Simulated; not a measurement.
**GaH3 (SMILES [GaH3]): levels of theory compared**

We compute a comparison of 6 runs (B3LYP/STO-3G, BLYP/STO-3G, PBE0/STO-3G, SVWN5/STO-3G, wB97M-V/STO-3G, wB97X/STO-3G) of GaH3. 

The calculation is run with an electronic-structure code.

79 further runs of the same task are left out: 55 that didn't finish, 24 set aside as unsound or not needed.

## 1. The molecule

GaH3 has 4 atoms, charge 0, and is taken as a singlet. As SMILES, `[GaH3]`. The H2–Ga1 distance was set to 1.961 Å, away from the relaxed value.

Bond lengths: Ga1–H3 1.568 Å, Ga1–H4 1.568 Å. Angles: H3–Ga1–H4 120.0°.

## 2. The energy at B3LYP/STO-3G (run 1)

Contents of job.yaml:

```yaml
crystal:
  periodic: [false, false, false]
  atoms:
    - {symbol: Ga, position_ang: [-0.296316, -0.104565, -0.227651]}
    - {symbol: H, position_ang: [1.252400, 0.343800, 0.887700]}
    - {symbol: H, position_ang: [-0.861816, -1.567465, -0.232751]}
    - {symbol: H, position_ang: [-0.968116, 0.999035, -1.116751]}
basis:
  gaussian:
    orbitals: STO-3G
magnetization:
  spin_polarized: false
  initial_magnetization: 0
hamiltonian:
  xc: {name: B3LYP}
accuracy: high
```

Started as:

```
$ dft run job.yaml --threads 1 --pin off --max-ram 2610MiB --events-out events.jsonl --progress --plain --runs-dir runs
```

Standard output:

```text
Warning: RAYON_NUM_THREADS=1 ignored (pool sized by the plan → 1); use --threads N
Functional definition: B3LYP
  name "B3LYP"
  parameter a0 = 0.2
  parameter ax = 0.72
  parameter ac = 0.81
  exchange = (1 - a0 - ax)*slater_x + ax*b88_x + a0*exact_x
  correlation = (1 - ac)*vwn_rpa_c + ac*lyp_c
259 factors; integrals over basis functions are off by at most 3.8e-8 eV
mean field evaluation 1: about -51277.2726 eV, gradient 3.4e2 eV
mean field evaluation 2: about -51761.2218 eV, gradient 6.7e1 eV
mean field evaluation 4: about -51396.5449 eV, gradient 3.7e2 eV
mean field evaluation 8: about -51788.4123 eV, gradient 5.9e1 eV
mean field evaluation 16: about -51808.1914 eV, gradient 1.0e-1 eV
mean field evaluation 32: about -51808.1044 eV, gradient 4.4e-1 eV
mean field -51808.12432841 eV, -1903.9134522611 hartree, gradient 3.0e-8 eV, S^2 0.000000; 6 other end points of the search recorded, 0 dependent functions left out
reference -51808.12435377 eV, -1903.9134531932 hartree; 17, 17 occupied and 4, 4 virtual orbitals, 259 factors
Total energy: -51808.12435377 eV, -1903.9134531932 hartree
```

It took 1.9 s on 1 thread of Arm Neoverse V1, shared host.

## 3. The energy at BLYP/STO-3G (run 2)

job.yaml, as its differences from that of step 2:

```diff
@@ -8,9 +8,4 @@
 basis:
-  gaussian:
-    orbitals: STO-3G
-magnetization:
-  spin_polarized: false
-  initial_magnetization: 0
-hamiltonian:
-  xc: {name: B3LYP}
+  gaussian: {orbitals: STO-3G}
+hamiltonian: {xc: {name: BLYP}}
 accuracy: high
```

Started as:

```
$ dft run job.yaml --threads 1 --pin off --max-ram 2610MiB --events-out events.jsonl --progress --plain --runs-dir runs
```

Standard output:

```text
Warning: RAYON_NUM_THREADS=1 ignored (pool sized by the plan → 1); use --threads N
Functional definition: BLYP
  name "BLYP"
  parameter beta = 0.0042
  parameter a = 0.04918
  parameter b = 0.132
  parameter c = 0.2533
  parameter d = 0.349
  exchange = b88_x(beta = beta)
  correlation = lyp_c(a = a, b = b, c = c, d = d)
259 factors; integrals over basis functions are off by at most 3.8e-8 eV
mean field evaluation 1: about -51193.3714 eV, gradient 2.2e2 eV
mean field evaluation 2: about -51753.1891 eV, gradient 6.5e1 eV
mean field evaluation 4: about -51462.8836 eV, gradient 3.6e2 eV
mean field evaluation 8: about -51782.9989 eV, gradient 5.9e1 eV
mean field evaluation 16: about -51805.0322 eV, gradient 2.1e1 eV
mean field evaluation 32: about -51806.4914 eV, gradient 8.8e-7 eV
mean field evaluation 64: about -51806.4230 eV, gradient 3.2e0 eV
mean field -51806.49139288 eV, -1903.8534429871 hartree, gradient 1.3e-8 eV, S^2 0.000000; 6 other end points of the search recorded, 0 dependent functions left out
reference -51806.49142744 eV, -1903.8534442572 hartree; 17, 17 occupied and 4, 4 virtual orbitals, 259 factors
Total energy: -51806.49142744 eV, -1903.8534442572 hartree
```

It took 1.7 s on 1 thread of Arm Neoverse V1, shared host.

Runs 3 to 5 aren't shown in full; the table further down has their settings and results.

## 4. A single-point energy at wB97X/STO-3G (run 6)

job.yaml, as its differences from that of step 3:

```diff
@@ -8,4 +8,8 @@
 basis:
-  gaussian: {orbitals: STO-3G}
-hamiltonian: {xc: {name: BLYP}}
+  gaussian:
+    orbitals: STO-3G
+magnetization:
+  spin_polarized: false
+hamiltonian:
+  xc: {name: wB97X}
 accuracy: high
```

Started as:

```
$ dft run job.yaml --threads 1 --pin off --max-ram 2610MiB --events-out events.jsonl --progress --plain --runs-dir runs
```

Standard output:

```text
Warning: RAYON_NUM_THREADS=1 ignored (pool sized by the plan → 1); use --threads N
Functional definition: wB97X
  name "wB97X"
  parameter omega = 0.3/bohr
  parameter cx = 0.157706
  parameter cx1 = 0.726479
  parameter cx2 = 1.04760
  parameter cx3 = -5.70635
  parameter cx4 = 13.2794
  parameter css1 = -4.33879
  parameter css2 = 18.2308
  parameter css3 = -31.7430
  parameter css4 = 17.2901
  parameter cos1 = 2.37031
  parameter cos2 = -11.3995
  parameter cos3 = 6.58405
  parameter cos4 = -3.78132
  exchange = spin_sum(e_x_unif_sr(omega)*poly(b97_u_x, 1 - cx, cx1, cx2, cx3, cx4)) + cx*exact_x_sr(omega)
      + exact_x_lr(omega)
  correlation = spin_sum(e_c_pw_same_spin*poly(b97_u_same, 1, css1, css2, css3, css4))
      + integral(e_c_pw_opposite_spin*poly(b97_u_opposite, 1, cos1, cos2, cos3, cos4))
259 factors; integrals over basis functions are off by at most 3.8e-8 eV
95 factors; integrals over basis functions are off by at most 6.7e-10 eV
mean field evaluation 1: about -51567.2599 eV, gradient 2.9e2 eV
mean field evaluation 2: about -51771.3929 eV, gradient 5.5e1 eV
mean field evaluation 4: about -51747.3688 eV, gradient 1.3e2 eV
mean field evaluation 8: about -51792.1927 eV, gradient 3.9e1 eV
mean field evaluation 16: about -51809.7577 eV, gradient 2.7e-1 eV
mean field evaluation 32: about -51809.6981 eV, gradient 4.6e-1 eV
mean field evaluation 64: about -51809.6825 eV, gradient 3.0e0 eV
mean field -51809.72476324 eV, -1903.9722671563 hartree, gradient 3.6e-8 eV, S^2 0.000000; 6 other end points of the search recorded, 0 dependent functions left out
reference -51809.72476159 eV, -1903.9722670958 hartree; 17, 17 occupied and 4, 4 virtual orbitals, 259 factors
Total energy: -51809.72476159 eV, -1903.9722670958 hartree
```

It took 7.5 s on 1 thread of Arm Neoverse V1, shared host; peak memory 0.2 GiB.

## 5. The series

| run | level | energy (Eh) | wall time |
| --- | --- | --- | --- |
| 1 | B3LYP/STO-3G | -1903.913453 | 1.9 s |
| 2 | BLYP/STO-3G | -1903.853444 | 1.7 s |
| 3 | PBE0/STO-3G | -1903.698051 | 2.4 s |
| 4 | SVWN5/STO-3G | -1900.666921 | 0.99 s |
| 5 | wB97M-V/STO-3G | -1903.983696 | 22 s |
| 6 | wB97X/STO-3G | -1903.972267 | 7.5 s |

## 6. Summary of results

| quantity | value |
| --- | --- |
| run 6: total energy | -1903.97227 Eh |

**Reading.** Totals of different functionals can't be ranked against each other. In runs 1, 2, 3, 4, 5, 6 the basis is minimal, so the values are rough. All runs together took 36 s, the longest 22 s.
